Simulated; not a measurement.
# interstitial Li in Sc: molecular dynamics

The plan is to see whether the interstitial stays in its void or moves on. The start is relaxed first. Runs: 250 steps of 1 fs at constant energy, with velocities drawn for 1200 K; 300 steps of 1 fs under a Nosé-Hoover thermostat at 840 K. The host cell (hcp) has 12 atoms; the extra atom is the last.

Program: an electronic-structure code. Level of theory: DFT PBE+D3(BJ), plane waves, PAW, scalar-relativistic, no spin polarisation. These are calculated values, not measurements.

## 1. The system as given

The cell holds 13 atoms (LiSc12): a = 6.620 Å, b = 9.930 Å, c = 5.276 Å, α = 90.00°, β = 90.00°, γ = 120.00°.

As a file:

```cif
data_structure
_symmetry_space_group_name_H-M 'P 1'
_symmetry_Int_Tables_number 1
_cell_length_a 6.6200
_cell_length_b 9.9300
_cell_length_c 5.2761
_cell_angle_alpha 90.000
_cell_angle_beta 90.000
_cell_angle_gamma 120.000
_cell_volume 300.37
loop_
_atom_site_label
_atom_site_type_symbol
_atom_site_fract_x
_atom_site_fract_y
_atom_site_fract_z
_atom_site_occupancy
Sc1 Sc 0.00000 0.00000 0.00000 1
Sc2 Sc 0.16667 0.22222 0.50000 1
Sc3 Sc 0.00000 0.33333 0.00000 1
Sc4 Sc 0.16667 0.55556 0.50000 1
Sc5 Sc 0.00000 0.66667 0.00000 1
Sc6 Sc 0.16667 0.88889 0.50000 1
Sc7 Sc 0.50000 0.00000 0.00000 1
Sc8 Sc 0.66667 0.22222 0.50000 1
Sc9 Sc 0.50000 0.33333 0.00000 1
Sc10 Sc 0.66667 0.55556 0.50000 1
Sc11 Sc 0.50000 0.66667 0.00000 1
Sc12 Sc 0.66667 0.88889 0.50000 1
Li1 Li 0.33811 0.11275 0.74756 1
```

## 2. Preparing the start

input.yaml reads:

```yaml
accuracy: low
crystal:
  lattice:
    - [6.62, 0.0, 0.0]
    - [-4.965, 8.599632, 0.0]
    - [0.0, 0.0, 5.27614]
  atoms:
    - { symbol: Sc, position: [0.0, 0.0, 0.0] }
    - { symbol: Sc, position: [0.1666667, 0.2222222, 0.5] }
    - { symbol: Sc, position: [0.0, 0.3333333, 0.0] }
    - { symbol: Sc, position: [0.1666667, 0.5555556, 0.5] }
    - { symbol: Sc, position: [0.0, 0.6666667, 0.0] }
    - { symbol: Sc, position: [0.1666667, 0.8888889, 0.5] }
    - { symbol: Sc, position: [0.5, 0.0, 0.0] }
    - { symbol: Sc, position: [0.6666667, 0.2222222, 0.5] }
    - { symbol: Sc, position: [0.5, 0.3333333, 0.0] }
    - { symbol: Sc, position: [0.6666667, 0.5555556, 0.5] }
    - { symbol: Sc, position: [0.5, 0.6666667, 0.0] }
    - { symbol: Sc, position: [0.6666667, 0.8888889, 0.5] }
    - { symbol: Li, position: [0.338114, 0.1127549, 0.7475571] }
basis:
  ecutwfc: 420.0
kpoints:
  mp_grid: { grid: [2, 1, 2] }
hamiltonian:
  xc: pbe
  dispersion: d3bj
scf:
  occupations: { method: fermi_dirac, width: 0.15 }
  lower_state_search: "off"
relax:
  f_tol: 0.08
  max_steps: 25
  adjacent_minimum: "off"
output:
  write_density: true
  write_potential: true
  elf: true
  volumetric_format: npy
```

The run is started by

```console
dft run input.yaml --threads 1 --pin off --max-ram 3072MiB --backend cpu --events-out ev --progress --plain --runs-dir out
```

What it wrote (excerpt; [...] marks lines left out):

```text
Warning: RAYON_NUM_THREADS=1 ignored (pool sized by the plan → 1); use --threads N
band count auto-derived: 86 (N_el = 135.0; filled up to band 68; 81 by the electrons, moments and atoms)
[...]
Pseudopotentials: kind: paw
Pseudopotential: Sc, paw, valence charge 11, recommended cutoff 420 eV (normal), Sc.paw
Pseudopotential: Li, paw, valence charge 3, recommended cutoff 420 eV (normal), Li.paw
Functional definition: PBE
[...]
Crystal: 13 atoms, lattice volume = 300.368 Å³
Basis set: ecut = 420 eV, 5855 PW (Γ), exchange–correlation on 90×144×72 points (8 copies of the dense FFT grid, shifted against one another)
Bands: 86, of which v1, the nominal top of the filled ones, is band 68 counted from 1 (67 counted from 0)
[...]
relax step   5: F+E_penalty+E_count = -25838.18670190 eV  Δ(F+E_penalty+E_count) = -1.758e-2 eV  max|allowed force component| = 3.551e-2 eV/Å  Δτ_max = 0.0490 Å  (6 SCF iters, dr2 threshold 2.69e-5 eV, accepted)
[...]
relax step   7: F+E_penalty+E_count = -25838.18756813 eV  Δ(F+E_penalty+E_count) = -8.662e-4 eV  max|allowed force component| = 1.325e-2 eV/Å  Δτ_max = 0.0129 Å  (6 SCF iters, accepted)
relax step   8: F+E_penalty+E_count = -25838.18768021 eV  Δ(F+E_penalty+E_count) = -1.121e-4 eV  max|allowed force component| = 1.549e-2 eV/Å  Δτ_max = 0.0042 Å  (6 SCF iters, accepted)
[...]
relax step   9: F+E_penalty+E_count = -25838.18802261 eV  Δ(F+E_penalty+E_count) = -3.424e-4 eV  max|allowed force component| = 1.923e-2 eV/Å  Δτ_max = 0.0213 Å  (6 SCF iters, accepted)
[...]
```

## 3. More of the same log: start relaxed

Output, continued:

```text
relax step  10: F+E_penalty+E_count = -25838.18916030 eV  Δ(F+E_penalty+E_count) = -1.138e-3 eV  max|allowed force component| = 3.232e-2 eV/Å  Δτ_max = 0.0747 Å  (7 SCF iters, accepted)
NSCF: frozen V_eff on 4 k-points
the band table was solved once a step of the walk had ended and its energy, with any forces and stress, was formed, with the checks that follow a solve (1272 applications of the Hamiltonian). They found nothing against the state; the energy, forces and stress were not computed again (output.eigenvalues in the input reference)
[...]
SCF converged after 7 iterations
Free energy (F): -25838.189160 eV
Harris-Foulkes:  -25838.189160 eV  (|F-HF|=9.49e-9)
Internal energy: -25836.647635 eV  (E = F + TS)
E sigma→0 (E₀):  -25837.418398 eV
Entropy (-TS):   -1.541526 eV (-118.579 meV/atom)
Fermi energy:    9.306426 eV
--- Per-component energies (eV) ---
  E_band       = -2079.930426
  E_kinetic    = 3155.471983
  E_local      = -10282.172079  (includes V_loc(G=0)·N_el)
  E_nonlocal   = 970.427285
  E_hartree    = 3523.266539
  E_xc         = -1261.505795
  E_vxc        = -1562.072361  (∫ρ·V_xc dr)
  E_paw        = -11488.885923  (= ΣΔE_a)
  E_vpaw       = -1408.117509  (= ΣTr[D̂ρ^β])
  E_aug_tail   = 0.000134  (compensation charges beyond the density's cutoff)
  E_ewald      = -10448.190569
  E_disp       = -5.059210  (pairwise vdW)
  E_smearing   = -1.541526  (= −TS)
  E_closure    = 0.000000  (closes the sum)
  Σ components = -25838.189160   (vs F -25838.189160, Δ=0.00e0)
--- Forces (eV/Å), atoms counted from 1 ---
  atom   1  Sc    -0.00458731     0.02766179    -0.00994080
  atom   2  Sc     0.02375116    -0.00671003    -0.00364986
  atom   3  Sc     0.00543515     0.01236542    -0.00001733
  atom   4  Sc    -0.00223233    -0.00921602    -0.00845634
  atom   5  Sc     0.00889937     0.00862174    -0.01477513
  atom   6  Sc    -0.02156060    -0.01456150     0.00337135
  atom   7  Sc    -0.01819277     0.00814697     0.00457436
  atom   8  Sc    -0.01000863    -0.00452565     0.01583350
  atom   9  Sc     0.01498823    -0.01447431     0.00895101
  atom  10  Sc    -0.00156976    -0.00620445     0.03232627
  atom  11  Sc     0.01222550     0.00215391     0.01198439
  atom  12  Sc    -0.01141924    -0.00827125    -0.00948528
  atom  13  Li     0.00427369     0.00501340    -0.03069638
  max |Σ_I F_I| component: 1.98e-5 eV/Å
--- Band table (eV) ---
  k-point 0: bands = ["-40.0932", "-40.0497", "-40.0351", "-40.0209", "-40.0135", "-40.0066", "-40.0046", "-39.9597", "-39.9586", "-39.9426", "-39.9382", "-39.9204", "-36.8763", "-18.9143", "-18.8487", "-18.8358", "-18.8267", "-18.8065", "-18.7918", "-18.7873", "-18.7711", "-18.7686", "-18.7541", "-18.7407", "-18.7211", "-18.7090", "-18.7069", "-18.6943", "-18.6702", "-18.6554", "-18.6447", "-18.6270", "-18.6214", "-18.6103", "-18.5914", "-18.5582", "-18.5557", "-18.5502", "-18.5375", "-18.5345", "-18.5217", "-18.5071", "-18.4971", "-18.4916", "-18.4768", "-18.4645", "-18.4348", "-18.4319", "-18.4274", "4.1881", "6.1686", "6.3549", "7.3838", "7.4921", "7.5658", "7.6674", "8.2277", "8.4989", "8.5415", "8.5792", "8.6093", "8.6544", "8.7048", "8.7632", "8.8785", "9.0095", "9.0235", "9.0365", "9.0809", "9.4015", "9.4851", "9.6396", "9.7838", "10.2055", "10.2267", "10.3683", "10.4794", "10.6211", "10.7624", "10.7708", "10.7852", "10.8025", "10.8470", "10.9382", "10.9561", "10.9941"]
  k-point 1: bands = ["-40.0768", "-40.0540", "-40.0327", "-40.0205", "-40.0071", "-40.0043", "-40.0012", "-39.9715", "-39.9658", "-39.9480", "-39.9395", "-39.9220", "-36.8763", "-18.8954", "-18.8766", "-18.8687", "-18.8518", "-18.8383", "-18.8288", "-18.8153", "-18.8019", "-18.7934", "-18.7746", "-18.7252", "-18.6856", "-18.6731", "-18.6518", "-18.6425", "-18.6296", "-18.6148", "-18.6089", "-18.5978", "-18.5955", "-18.5870", "-18.5796", "-18.5721", "-18.5534", "-18.5502", "-18.5341", "-18.5288", "-18.5215", "-18.5156", "-18.5128", "-18.5048", "-18.4975", "-18.4900", "-18.4830", "-18.4475", "-18.4408", "5.5730", "5.7113", "7.1279", "7.2081", "7.3167", "7.4051", "7.7115", "7.8278", "7.9341", "7.9587", "8.0285", "8.0629", "9.0270", "9.0444", "9.1082", "9.1721", "9.2865", "9.3191", "9.4173", "9.5570", "9.6132", "9.6189", "9.7553", "9.8454", "9.9074", "10.0453", "10.1017", "10.2756", "10.2888", "10.3367", "10.4281", "10.6192", "10.7334", "10.7866", "10.7900", "10.8950", "10.9479"]
  k-point 2: bands = ["-40.0886", "-40.0412", "-40.0390", "-40.0286", "-40.0223", "-40.0027", "-40.0004", "-39.9607", "-39.9549", "-39.9480", "-39.9361", "-39.9205", "-36.8763", "-18.8761", "-18.8356", "-18.8244", "-18.8150", "-18.8081", "-18.7785", "-18.7734", "-18.7675", "-18.7527", "-18.7330", "-18.7174", "-18.7087", "-18.7039", "-18.6865", "-18.6783", "-18.6745", "-18.6651", "-18.6603", "-18.6340", "-18.6274", "-18.6097", "-18.6050", "-18.5909", "-18.5845", "-18.5772", "-18.5545", "-18.5477", "-18.5351", "-18.5151", "-18.5122", "-18.4892", "-18.4713", "-18.4575", "-18.4466", "-18.4422", "-18.4354", "5.3966", "5.4809", "5.8497", "6.0396", "8.0787", "8.1002", "8.4115", "8.4740", "8.5479", "8.5711", "8.6452", "8.6614", "8.7884", "8.8092", "8.8467", "8.8984", "8.9135", "8.9613", "9.0327", "9.2505", "9.3640", "9.5220", "9.5668", "9.9025", "10.0382", "10.0740", "10.1274", "10.2569", "10.3585", "10.5168", "10.6480", "10.7037", "10.8539", "10.8596", "10.8910", "10.9696", "10.9870"]
  k-point 3: bands = ["-40.0758", "-40.0472", "-40.0332", "-40.0250", "-40.0094", "-40.0037", "-40.0010", "-39.9679", "-39.9652", "-39.9549", "-39.9382", "-39.9220", "-36.8763", "-18.8682", "-18.8482", "-18.8350", "-18.8241", "-18.8026", "-18.7913", "-18.7839", "-18.7758", "-18.7723", "-18.7647", "-18.7504", "-18.7328", "-18.7251", "-18.7022", "-18.6779", "-18.6458", "-18.6231", "-18.6157", "-18.6060", "-18.5988", "-18.5871", "-18.5743", "-18.5649", "-18.5588", "-18.5430", "-18.5427", "-18.5365", "-18.5276", "-18.5235", "-18.5194", "-18.5047", "-18.5002", "-18.4869", "-18.4744", "-18.4606", "-18.4478", "6.5763", "6.6619", "6.7141", "6.7545", "6.9648", "7.0365", "7.0656", "7.1893", "8.3247", "8.4295", "8.5233", "8.5508", "9.0237", "9.0751", "9.1491", "9.2035", "9.2321", "9.4411", "9.4724", "9.5034", "9.5177", "9.5338", "9.6512", "9.7283", "9.7691", "9.7861", "9.9292", "10.1148", "10.2592", "10.3037", "10.3352", "10.4135", "10.4251", "10.5720", "10.6662", "10.7776", "10.8236"]
--- Relaxed structure (10 steps of the walk, 10 accepted, 0 SCFs on fresh bases) ---
  F+E_penalty+E_count = -25838.18916030 eV   max|allowed force component| = 3.232e-2 eV/Å
  atoms:
    - { symbol: Sc, position: [-0.02473698982893146, -0.015294825543366579, 0.05389861833937723] }
    - { symbol: Sc, position: [0.16520311420560865, 0.24628240665790024, 0.45365761079530376] }
    - { symbol: Sc, position: [-0.0129497127041166, 0.32290942607563355, -0.05173064358674262] }
    - { symbol: Sc, position: [0.17418780422892635, 0.5571570607444496, 0.4909711513940689] }
    - { symbol: Sc, position: [-0.006557099297838542, 0.6617457064126405, 0.0013069269234926707] }
    - { symbol: Sc, position: [0.14678954476763706, 0.852398706694593, 0.5052288631882658] }
    - { symbol: Sc, position: [0.4969534192151201, -0.019545676532454617, 0.04960337895400884] }
    - { symbol: Sc, position: [0.7058544450154295, 0.24445568133137835, 0.4450012304054298] }
    - { symbol: Sc, position: [0.5097390128184841, 0.36033267016325554, 9.682011804099912e-5] }
    - { symbol: Sc, position: [0.6686004436935298, 0.555586479693796, 0.5080246907251313] }
    - { symbol: Sc, position: [0.49806139641613817, 0.6674417431555901, 0.014717555405039585] }
    - { symbol: Sc, position: [0.6806349067548073, 0.9012144634903071, 0.5531185508117322] }
    - { symbol: Li, position: [0.3363339147152055, 0.111404457656277, 0.7236623465268521] }
```

Wall time 41 s (1 thread of Intel Xeon Platinum 8488C (Sapphire Rapids), shared host); peak memory 0.62 GiB.

The steps of the relaxation:

| step | energy from step 1 (eV/cell) | largest force component (eV/Å) |
| --- | --- | --- |
| 1 | 0.0000 | 1.7405 |
| 2 | -1.2535 | 0.3782 |
| 3 | -1.4300 | 0.3108 |
| 4 | -1.4583 | 0.2258 |
| 5 | -1.4759 | 0.0355 |
| 6 | -1.4759 | 0.0355 |
| 7 | -1.4767 | 0.0132 |
| 8 | -1.4769 | 0.0155 |
| 9 | -1.4772 | 0.0192 |
| 10 | -1.4783 | 0.0323 |

Step 1 is the start. Step 6 solves the same geometry again.

Largest move: Sc8, 0.38 Å.

## 4. Run 1

250 steps of 1 fs at constant energy, with velocities drawn for 1200 K, from the relaxed start.

input.yaml reads:

```yaml
accuracy: low
crystal:
  lattice:
    - [6.62, 0.0, 0.0]
    - [-4.965, 8.599632, 0.0]
    - [0.0, 0.0, 5.27614]
  atoms:
    - { symbol: Sc, position: [-0.02473699, -0.01529483, 0.05389862] }
    - { symbol: Sc, position: [0.16520311, 0.24628241, 0.45365761] }
    - { symbol: Sc, position: [-0.01294971, 0.32290943, -0.05173064] }
    - { symbol: Sc, position: [0.1741878, 0.55715706, 0.49097115] }
    - { symbol: Sc, position: [-0.0065571, 0.66174571, 0.00130693] }
    - { symbol: Sc, position: [0.14678954, 0.85239871, 0.50522886] }
    - { symbol: Sc, position: [0.49695342, -0.01954568, 0.04960338] }
    - { symbol: Sc, position: [0.70585445, 0.24445568, 0.44500123] }
    - { symbol: Sc, position: [0.50973901, 0.36033267, 9.682e-05] }
    - { symbol: Sc, position: [0.66860044, 0.55558648, 0.50802469] }
    - { symbol: Sc, position: [0.4980614, 0.66744174, 0.01471756] }
    - { symbol: Sc, position: [0.68063491, 0.90121446, 0.55311855] }
    - { symbol: Li, position: [0.33633391, 0.11140446, 0.72366235] }
basis:
  ecutwfc: 420.0
kpoints:
  mp_grid: { grid: [2, 1, 2] }
hamiltonian:
  xc: pbe
  dispersion: d3bj
scf:
  occupations: { method: fermi_dirac, width: 0.15 }
  lower_state_search: "off"
md:
  timestep: 1
  n_steps: 250
  ensemble: nve
  temperature: 1200.0
  initial_velocities: maxwell_boltzmann
  seed: 93620
```

The run is started by

```console
dft run input.yaml --threads 1 --pin off --max-ram 3072MiB --backend cpu --events-out ev --progress --plain --runs-dir out
```

What it wrote (excerpt; [...] marks lines left out):

```text
Warning: md: disabling space-group detection — thermal motion breaks the input geometry's symmetry, so no spatial operation reduces the k-mesh or symmetrises the density; time reversal is kept, so that k and −k are solved as one point where they differ and the mesh holds both, and exact [...]
Warning: RAYON_NUM_THREADS=1 ignored (pool sized by the plan → 1); use --threads N
band count auto-derived: 84 (N_el = 135.0; filled up to band 68; 81 by the electrons, moments and atoms)
[...]
[... 2 set-up lines as earlier in the session ...]
[...]
md step    26: t =    26.00 fs  T =   526.7 K  F+E_penalty+E_count = -25837.14427300 eV  E_kin = 0.816970 eV  conserved = -25836.32730314 eV  (2 SCF iters)
[...]
md step    39: t =    39.00 fs  T =   325.7 K  F+E_penalty+E_count = -25836.83258260 eV  E_kin = 0.505224 eV  conserved = -25836.32735898 eV  (2 SCF iters)
[...]
md step    52: t =    52.00 fs  T =   289.4 K  F+E_penalty+E_count = -25836.77617633 eV  E_kin = 0.448837 eV  conserved = -25836.32733942 eV  (2 SCF iters)
md step    53: t =    53.00 fs  T =   293.6 K  F+E_penalty+E_count = -25836.78273392 eV  E_kin = 0.455397 eV  conserved = -25836.32733704 eV  (3 SCF iters)
```

[end of part 1 of 3]
